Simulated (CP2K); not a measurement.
# PM6 run of C3H11NSi (SMILES CCCN[SiH3])

What is the vertical electron affinity of C3H11NSi at PM6? 

The calculation is run with CP2K 2026.2.

1 further run of the same task is left out (set aside as unsound or not needed).

### Step 1. The structure to begin with

The species is C3H11NSi (16 atoms), meant as a singlet with charge 0. SMILES: `CCCN[SiH3]`. Geometry: relaxed at GFN2-xTB. This is one conformer, not always the lowest.

Bond lengths: C1–C2 1.523 Å, C2–C3 1.532 Å, C3–N4 1.439 Å, N4–Si5 1.710 Å, C1–H6 1.087 Å, C1–H7 1.088 Å, C1–H8 1.088 Å, C2–H9 1.093 Å, C2–H10 1.092 Å, C3–H11 1.091 Å, C3–H12 1.100 Å, N4–H13 1.007 Å, Si5–H14 1.472 Å, Si5–H15 1.468 Å, Si5–H16 1.461 Å. Some angles: C1–C2–C3 111.7°, C2–C3–N4 112.1°, C3–N4–Si5 126.0°, C1–C2–H9 109.6°, C1–C2–H10 110.0°, C3–C2–H9 108.8°, C3–C2–H10 108.8°, C2–C1–H6 110.0°, C2–C1–H7 110.7°, C2–C1–H8 110.4°.

### Step 2. Energy and forces at PM6

Contents of molecule.inp:

```
&GLOBAL
 PROJECT molecule
 RUN_TYPE ENERGY_FORCE
 PRINT_LEVEL MEDIUM
&END

&FORCE_EVAL
 METHOD QS
 &DFT
  CHARGE 0
  MULTIPLICITY 1
  &QS
   METHOD PM6
   EPS_DEFAULT 1.0E-10
   &SE
    &COULOMB
     CUTOFF [angstrom] 50
     RC_RANGE [angstrom] 0
    &END
    &EXCHANGE
     CUTOFF [angstrom] 50
     RC_RANGE [angstrom] 0
    &END
   &END
  &END
  &POISSON
   PERIODIC NONE
   POISSON_SOLVER ANALYTIC
  &END
  &SCF
   SCF_GUESS ATOMIC
   EPS_SCF 1.0E-07
   MAX_SCF 100
   ADDED_MOS 4
   &DIAGONALIZATION
    ALGORITHM STANDARD
   &END
   &MIXING
    METHOD DIRECT_P_MIXING
    ALPHA 0.4
   &END
  &END
  &PRINT
   &MOMENTS
    PERIODIC F
    REFERENCE COM
    MAX_MOMENT 1
   &END
   &MO ON
    ENERGIES T
    OCCUPATION_NUMBERS T
    NDIGITS 6
    &EACH
     QS_SCF 0
    &END
    ADD_LAST NUMERIC
   &END
   &HIRSHFELD OFF
   &END
  &END
 &END
 &SUBSYS
  &CELL
   ABC [angstrom] 16.9 17.3 15.1
   PERIODIC NONE
  &END
  &COORD
   C      0.500630     1.796500    -0.408200
   C      1.446820     0.637580    -0.124620
   C      0.742250    -0.715630    -0.265800
   N     -0.304480    -0.885610     0.707500
   Si    -1.940420    -1.250590     0.369450
   H     -0.364340     1.739680     0.247820
   H      1.000250     2.749130    -0.247500
   H      0.152840     1.757950    -1.438000
   H      1.840160     0.726420     0.891260
   H      2.291800     0.668770    -0.815410
   H      0.294070    -0.789650    -1.258260
   H      1.487480    -1.519570    -0.173150
   H      0.042920    -0.891410     1.652220
   H     -2.111420    -2.574230    -0.250700
   H     -2.478190    -0.248950    -0.558800
   H     -2.600350    -1.200390     1.672170
  &END
  &TOPOLOGY
   &CENTER_COORDINATES
   &END
  &END
 &END
 &PRINT
  &FORCES ON
  &END
 &END
&END
```

Started as:

```
OMP_NUM_THREADS=1 cp2k.psmp -i molecule.inp > molecule.out 2>&1
```

The program printed:

```text
CP2K| version string:                                       CP2K version 2026.2
 CP2K| Input file name                                              molecule.inp

 GLOBAL| Basis set file name                                           BASIS_SET
 GLOBAL| Potential file name                                           POTENTIAL
 GLOBAL| Coordinate file name                                      __STD_INPUT__
 GLOBAL| Method name                                                        CP2K
 GLOBAL| Project name                                                   molecule
 GLOBAL| Run type                                                   ENERGY_FORCE
 GLOBAL| FFT library                                                       FFTW3
 GLOBAL| Diagonalization library                                       ScaLAPACK
 GLOBAL| Global print level                                               MEDIUM
 GLOBAL| Total number of message passing processes                             1
 GLOBAL| Number of threads for this process                                    1
 GLOBAL| CPU model name                                                  UNKNOWN

 CELL| Volume [angstrom^3]:                                          4414.787000
 CELL| Vector a [angstrom]:      16.900     0.000     0.000   |a| =    16.900000
 CELL| Vector b [angstrom]:       0.000    17.300     0.000   |b| =    17.300000
 CELL| Vector c [angstrom]:       0.000     0.000    15.100   |c| =    15.100000
 CELL| Angle (b,c), alpha [degree]:                                    90.000000
 CELL| Angle (a,c), beta  [degree]:                                    90.000000
 CELL| Angle (a,b), gamma [degree]:                                    90.000000
 CELL| Numerically orthorhombic:                                             YES
 CELL| Periodicity                                                          NONE

 GENERATE|  Preliminary Number of Bonds generated:                             0
 GENERATE|  Achieved consistency in connectivity generation.

                                   2008 - 2015

 SEMIEMPIRICAL|                             Coulomb Integral cutoff/taper values
 SEMIEMPIRICAL| Cutoff [a.u.]                                             94.486
 SEMIEMPIRICAL| Taper  [a.u.]                                             94.486
 SEMIEMPIRICAL| Range  [a.u.]                                              0.000

 SEMIEMPIRICAL|                            Exchange Integral cutoff/taper values
 SEMIEMPIRICAL| Cutoff [a.u.]                                             94.486
 SEMIEMPIRICAL| Taper  [a.u.]                                             94.486
 SEMIEMPIRICAL| Range  [a.u.]                                              0.000

 ATOMIC KIND INFORMATION

  1. Atomic kind: C                                     Number of atoms:       3

     Orbital Basis Set                                             Carbon_STO-6G

       Number of orbital shell sets:                                           2
       Number of orbital shells:                                               2
       Number of primitive Cartesian functions:                               12
       Number of Cartesian basis functions:                                    4
       Number of spherical basis functions:                                    4
       Norm type:                                                              2

     AE Potential information for                                         Carbon
       Gaussian exponent of the core charge distribution:               3.373250
       Electronic configuration (s p d ...):                       2   2   0   0

  2. Atomic kind: N                                     Number of atoms:       1

     Orbital Basis Set                                           Nitrogen_STO-6G

       Number of orbital shell sets:                                           2
       Number of orbital shells:                                               2
       Number of primitive Cartesian functions:                               12
       Number of Cartesian basis functions:                                    4
       Number of spherical basis functions:                                    4
       Norm type:                                                              2

     AE Potential information for                                       Nitrogen
       Gaussian exponent of the core charge distribution:               3.555556
       Electronic configuration (s p d ...):                       2   3   0   0

  3. Atomic kind: Si                                    Number of atoms:       1

     Orbital Basis Set                                            Silicon_STO-6G

       Number of orbital shell sets:                                           3
       Number of orbital shells:                                               3
       Number of primitive Cartesian functions:                               18
       Number of Cartesian basis functions:                                   10
       Number of spherical basis functions:                                    9
       Norm type:                                                              2

     AE Potential information for                                        Silicon
       Gaussian exponent of the core charge distribution:               1.623245
       Electronic configuration (s p d ...):                       2   2   0   0

  4. Atomic kind: H                                     Number of atoms:      11

     Orbital Basis Set                                           Hydrogen_STO-6G

       Number of orbital shell sets:                                           1
       Number of orbital shells:                                               1
       Number of primitive Cartesian functions:                                6
       Number of Cartesian basis functions:                                    1
       Number of spherical basis functions:                                    1
       Norm type:                                                              2

     AE Potential information for                                       Hydrogen
       Gaussian exponent of the core charge distribution:              12.500000
       Electronic configuration (s p d ...):                       1   0   0   0

 MOLECULE KIND INFORMATION

 All atoms are their own molecule, skipping detailed information

 TOTAL NUMBERS AND MAXIMUM NUMBERS

  Total number of            - Atomic kinds:                                   4
                             - Atoms:                                         16
                             - Shell sets:                                    22
                             - Shells:                                        22
                             - Primitive Cartesian functions:                132
                             - Cartesian basis functions:                     37
                             - Spherical basis functions:                     36

  Maximum angular momentum of the orbital basis functions:                     2

 MODULE QUICKSTEP: ATOMIC COORDINATES IN ANGSTROM

   Atom Kind Element         X             Y             Z       Z(eff)     Mass
      1    1 C     6      9.104905     10.359050      7.024715   4.0000  12.0107
      2    1 C     6     10.051095      9.200130      7.308295   4.0000  12.0107
      3    1 C     6      9.346525      7.846920      7.167115   4.0000  12.0107
      4    2 N     7      8.299795      7.676940      8.140415   5.0000  14.0067
      5    3 Si   14      6.663855      7.311960      7.802365   4.0000  28.0855
      6    4 H     1      8.239935     10.302230      7.680735   1.0000   1.0079
[... 8 lines of this table left out ...]
     15    4 H     1      6.126085      8.313600      6.874115   1.0000   1.0079
     16    4 H     1      6.003925      7.362160      9.105085   1.0000   1.0079

 SCF PARAMETERS         Density guess:                                    ATOMIC
                        --------------------------------------------------------
                        max_scf:                                             100
                        max_scf_history:                                       0
                        max_diis:                                              4
                        --------------------------------------------------------
                        eps_scf:                                        1.00E-07
                        eps_scf_history:                                0.00E+00
                        eps_diis:                                       1.00E-01
                        eps_eigval:                                     1.00E-05
                        --------------------------------------------------------
                        level_shift [a.u.]:                             0.000000
                        added MOs                                         4    0
                        --------------------------------------------------------
                        Mixing method:                           DIRECT_P_MIXING
                        --------------------------------------------------------
                        No outer SCF

 PW_GRID| Information for grid number                                          1
 PW_GRID| Cutoff [a.u.]                                                      1.0
 PW_GRID| spherical cutoff:                                                   NO
 PW_GRID|   Bounds   1             -7       7                Points:          15
 PW_GRID|   Bounds   2             -7       7                Points:          15
 PW_GRID|   Bounds   3             -7       7                Points:          15
 PW_GRID| Volume element (a.u.^3)   8.827         Volume (a.u.^3)     29792.4598
 PW_GRID| Grid span                                                    FULLSPACE

 POISSON| Solver                                                        ANALYTIC
 POISSON| Periodicity                                                       NONE

 Extrapolation method: initial_guess

 Number of electrons:                                                         32
 Number of occupied orbitals:                                                 16
 Number of molecular orbitals:                                                20

 Number of orbital functions:                                                 36
 Number of independent orbital functions:                                     36

 SCF WAVEFUNCTION OPTIMIZATION

  Step     Update method      Time    Convergence         Total energy    Change
  ------------------------------------------------------------------------------
     1 P_Mix/Diag. 0.40E+00    0.0     0.80218886       -18.9440096057 -1.89E+01
     2 P_Mix/Diag. 0.40E+00    0.0     0.48377437       -21.9860475406 -3.04E+00
     3 P_Mix/Diag. 0.40E+00    0.0     0.29135731       -24.2498386121 -2.26E+00
     4 P_Mix/Diag. 0.40E+00    0.0     0.17540997       -25.7714176228 -1.52E+00
     5 P_Mix/Diag. 0.40E+00    0.0     0.10559860       -26.7455724387 -9.74E-01
     6 P_Mix/Diag. 0.40E+00    0.0     0.06410692       -27.3533734560 -6.08E-01
     7 DIIS/Diag.  0.51E-02    0.0     0.09539254       -27.7271818738 -3.74E-01
     8 DIIS/Diag.  0.92E-03    0.0     0.00621246       -28.3061234221 -5.79E-01
     9 DIIS/Diag.  0.13E-02    0.0     0.02573467       -28.3061009177  2.25E-05
    10 DIIS/Diag.  0.58E-02    0.0     0.03013560       -28.3056125845  4.88E-04
    11 DIIS/Diag.  0.27E-03    0.0     0.00194824       -28.3061317361 -5.19E-04
    12 DIIS/Diag.  0.78E-04    0.0     0.00020176       -28.3061350173 -3.28E-06
    13 DIIS/Diag.  0.36E-04    0.0     0.00015968       -28.3061351192 -1.02E-07
    14 DIIS/Diag.  0.12E-04    0.0     0.00006843       -28.3061351497 -3.04E-08
    15 DIIS/Diag.  0.23E-05    0.0     0.00001203       -28.3061351531 -3.47E-09
    16 DIIS/Diag.  0.82E-06    0.0     0.00000362       -28.3061351533 -1.56E-10
    17 DIIS/Diag.  0.18E-06    0.0     0.00000034       -28.3061351533 -1.59E-11
    18 DIIS/Diag.  0.13E-06    0.0     0.00000033       -28.3061351533 -7.67E-13
    19 DIIS/Diag.  0.90E-07    0.0     0.00000018       -28.3061351533 -4.33E-13
    20 DIIS/Diag.  0.79E-07    0.0     0.00000013       -28.3061351533 -4.26E-14
    21 DIIS/Diag.  0.70E-07    0.0     0.00000011       -28.3061351533  3.55E-14
    22 DIIS/Diag.  0.55E-07    0.0     0.00000007       -28.3061351533 -1.71E-13

  *** SCF run converged in    22 steps ***

  Core-core repulsion energy [eV]:                           2520.51800114437219
  Core Hamiltonian energy [eV]:                             -1207.64188444840147
  Two-electron integral energy [eV]:                        -4166.25045169554869
  Electronic energy [eV]:                                   -3290.76711029617582

  Total energy [eV]:                                         -770.24910915180385

  Atomic reference energy [eV]:                               769.38576201673516
  Heat of formation [kcal/mol]:                               -19.90925948119148

 MO| EIGENVALUES AND OCCUPATION NUMBERS
 MO|
 MO|  Index      Eigenvalue [a.u.]        Eigenvalue [eV]             Occupation
 MO|      1              -1.162769             -31.640563               2.000000
 MO|      2              -1.006892             -27.398915               2.000000
 MO|      3              -0.874174             -23.787498               2.000000
 MO|      4              -0.763544             -20.777085               2.000000
 MO|      5              -0.687772             -18.715236               2.000000
 MO|      6              -0.604161             -16.440056               2.000000
[... 12 lines of this table left out ...]
 MO|     19               0.046408               1.262838               0.000000
 MO|     20               0.060421               1.644136               0.000000
 MO| Sum:                                                              32.000000
 MO| E(Fermi):           -0.342847 a.u.         -9.329347 eV
 MO| Band gap:            0.354287 a.u.          9.640630 eV

 POPULATION ANALYSIS

  # Atom   Element   Kind        Atomic population                    Net charge
       1      C         1                 4.449464                     -0.449464
       2      C         1                 4.261275                     -0.261275
       3      C         1                 4.094375                     -0.094375
       4      N         2                 5.552483                     -0.552483
       5      Si        3                 3.801720                      0.198280
       6      H         4                 0.839098                      0.160902
[... 8 lines of this table left out ...]
      15      H         4                 1.018933                     -0.018933
      16      H         4                 1.015735                     -0.015735
 # Total charge                          32.000000                      0.000000

 SE_DIPOLE| Dipole type                                             non-periodic
 SE_DIPOLE| Moment [a.u.]          -0.64633911      -0.08904555      -0.01535502
 SE_DIPOLE| Moment [Debye]         -1.64282999      -0.22633120      -0.03902855
 SE_DIPOLE| Derivative [a.u.]       0.00000000       0.00000000       0.00000000

 ENERGY| Total FORCE_EVAL ( QS ) energy [hartree]            -28.306135153292615

 FORCES| Atomic forces [hartree/bohr]
 FORCES|   Atom     x               y               z               |f|
 FORCES|      1  4.84973054E-03 -1.08602574E-03 -1.19911538E-03   5.11245693E-03
 FORCES|      2 -1.31405252E-03  3.18392238E-03  4.97532097E-04   3.48017729E-03
 FORCES|      3  1.61572147E-02  3.86595977E-03 -1.42125845E-02   2.18631834E-02
 FORCES|      4 -1.58141670E-02 -1.06677432E-02  2.48337492E-02   3.13145928E-02
 FORCES|      5 -1.00142551E-02 -4.25529649E-04 -6.18708431E-03   1.17790659E-02
 FORCES|      6 -5.95571098E-03  2.84133313E-03  2.57728122E-03   7.08421102E-03
[... 9 lines of this table left out ...]
 FORCES|     16 -4.19353223E-03 -8.22075759E-04  2.40674488E-03   4.90448183E-03
 FORCES| Sum     1.48492330E-15  9.57567359E-16  3.07046055E-16
 FORCES| Total atomic force                                       1.79337941E-15

 MEMORY| Estimated peak process memory [MiB]                                 139

 -------------------------------------------------------------------------------
 ----                             MULTIGRID INFO                            ----
 -------------------------------------------------------------------------------
 total grid count     :          2352              cutoff [a.u.]            1.00

 -------------------------------------------------------------------------------
 -                                                                             -
 -                                T I M I N G                                  -
 -                                                                             -
 -------------------------------------------------------------------------------
 SUBROUTINE                       CALLS  ASD         SELF TIME        TOTAL TIME
                                MAXIMUM       AVERAGE  MAXIMUM  AVERAGE  MAXIMUM
 CP2K                                 1  1.0    0.002    0.002    0.043    0.043
 qs_forces                            1  2.0    0.000    0.000    0.037    0.037
 qs_energies                          1  3.0    0.000    0.000    0.034    0.034
 scf_env_do_scf                       1  4.0    0.000    0.000    0.032    0.032
 scf_env_do_scf_inner_loop           22  5.0    0.001    0.001    0.032    0.032
 qs_scf_new_mos                      22  6.0    0.000    0.000    0.021    0.021
 calculate_dm_sparse                 22  7.0    0.000    0.000    0.012    0.012
 cp_dbcsr_plus_fm_fm_t               22  8.0    0.000    0.000    0.011    0.011
 rebuild_ks_matrix                   23  6.9    0.000    0.000    0.009    0.009
 build_se_fock_matrix                23  7.9    0.000    0.000    0.009    0.009
 dbcsr_multiply_generic              22  9.0    0.001    0.001    0.009    0.009
 qs_ks_update_qs_env                 22  6.0    0.000    0.000    0.009    0.009
 build_fock_matrix_coulomb           23  8.9    0.003    0.003    0.006    0.006
 make_m2s                            44 10.0    0.000    0.000    0.004    0.004
 eigensolver_simple                  22  7.0    0.001    0.001    0.004    0.004
 -------------------------------------------------------------------------------

 -------------------------------------------------------------------------------
```

Wall time 0.24 s (1 thread of Arm Neoverse V2, shared host).

(Continued in part 2 of 2.)
